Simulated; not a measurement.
**Si₂H₄Cl₄ (built from SMILES Cl.[SiH3][Si](Cl)(Cl)Cl): search for a transition state**

Is there a first-order saddle for this four-centre ligand exchange, which should form Si1–Cl7, Si2–H6 and break Si1–Si2, H6–Cl7, and which two structures does it connect?

Program: an electronic-structure code, Gaussian basis. Level of theory: PBE0-D4, def2-SVP first, then def2-TZVP. These are calculated values, not measurements.

153 further runs of the same task are left out: 1 that didn't finish, 152 set aside as unsound or not needed.

**1. The starting structure**

The guess: 10 atoms, charge 0, spin multiplicity 1.

Atoms are counted from 1 here; the program's logs count them from 0.

Bond lengths: Si1–Cl3 2.039 Å, Si1–Cl4 2.040 Å, Si1–Cl5 2.028 Å, Si2–H8 1.472 Å, Si2–H9 1.448 Å, Si2–H10 1.448 Å. Angles: Cl3–Si1–Cl4 106.4°, Cl3–Si1–Cl5 106.4°, Cl4–Si1–Cl5 106.1°, H8–Si2–H9 110.2°, H8–Si2–H10 110.2°, H9–Si2–H10 127.2°.

As a file:

```xyz
10
Cl4H4Si2
Si   -0.8630    0.5702   -0.9342
Si    0.6819   -1.0537    0.8933
Cl   -0.4033   -0.5826   -2.5521
Cl   -2.6363   -0.1336   -0.2126
Cl   -1.2457    2.4298   -1.6480
H     0.4766    1.0907    0.1812
Cl    1.7183    1.6564    1.1825
H    -0.0366   -2.2866    0.5326
H     2.0206   -1.0767    0.3420
H     0.2874   -0.6139    2.2154
```

Distances that are to change: Si1–Cl7 3.51 Å, Si2–H6 2.27 Å, Si1–Si2 2.89 Å, H6–Cl7 1.69 Å.

**2. Constrained relaxation of the guess**

hold/in.yaml reads:

```yaml
crystal:
  periodic: [false, false, false]
  atoms:
    - {symbol: Si, position_ang: [-0.863000, 0.570200, -0.934200]}
    - {symbol: Si, position_ang: [0.681900, -1.053700, 0.893300]}
    - {symbol: Cl, position_ang: [-0.403300, -0.582600, -2.552100]}
    - {symbol: Cl, position_ang: [-2.636300, -0.133600, -0.212600]}
    - {symbol: Cl, position_ang: [-1.245700, 2.429800, -1.648000]}
    - {symbol: H, position_ang: [0.476600, 1.090700, 0.181200]}
    - {symbol: Cl, position_ang: [1.718300, 1.656400, 1.182500]}
    - {symbol: H, position_ang: [-0.036600, -2.286600, 0.532600]}
    - {symbol: H, position_ang: [2.020600, -1.076700, 0.342000]}
    - {symbol: H, position_ang: [0.287400, -0.613900, 2.215400]}
basis:
  gaussian: {orbitals: def2-SVP}
hamiltonian: {xc: pbe0, dispersion: d4}
relax: {f_tol: 0.04, max_steps: 150, escape_saddle: false, constraints: [{distance: [0, 6]}, {distance: [1, 5]}, {distance: [0, 1]}, {distance: [5, 6]}]}
```

Command:

```bash
$ dft run in.yaml --threads 2 --pin off --events-out ev --progress --plain --max-ram 32768MiB --backend cpu
```

The runs that follow: Force constants to start from; Saddle search in the small basis; Saddle search in triple zeta; Checking the order of the point; Relaxing after a step of 0.30 Å one way along the mode; Relaxing after a step of 0.30 Å the other way along the mode.

What does the calculation give? Wanted: imaginary mode; barrier from the start side; barrier from the end side; energy of the step; pairs that change; zero-point energy at the saddle.

**Answer**, as computed:

| quantity | value |
| --- | --- |
| imaginary mode | 965i cm⁻¹ |
| barrier from the start side | 1.752 eV |
| barrier from the end side | 2.594 eV |
| energy of the step | -0.842 eV |
| pairs that change | Si1–H6 formed, Si2–Cl7 formed, Si1–Si2 broken, H6–Cl7 broken |
| zero-point energy at the saddle | 1.034 eV |

In words: The point has a single imaginary mode (965i cm⁻¹), as a transition state must. The two relaxations don't end on the planned structures: the search found another step. At PBE0-D4/def2-TZVP the electronic barrier is 1.752 eV, about 68 kT at 298 K, and the step runs 0.842 eV downhill.

Time and hardware: 160 of the runs behind this (inputs of 2 to 10 atoms) took 0.21 s to 4.7 min of wall time each (median 7.5 s), on 2 threads of AMD EPYC 7R13, plus one NVIDIA H100 GPU for 15 of the runs. For example: PBE0-D4/def2-SVP (5 runs, 10 atoms), 3.9 s to 2.6 min each on 2 threads; PBE0-D4/def2-TZVP relaxation (4 runs, 2 to 8 atoms), 1.3 to 47 s each on 2 threads; PBE0-D4/def2-TZVP (2 runs, 10 atoms), 59 to 98 s each on one NVIDIA H100 GPU, with 2 threads; PBE0-D4/def2-TZVP vibrational analysis (7 runs, 2 to 10 atoms), 3.1 s to 4.7 min each on 2 threads, plus one NVIDIA H100 GPU for 3 of the runs. The times give a sense of scale, and aren't a controlled comparison. The hosts and some GPUs were shared with other jobs. The program was a development build.
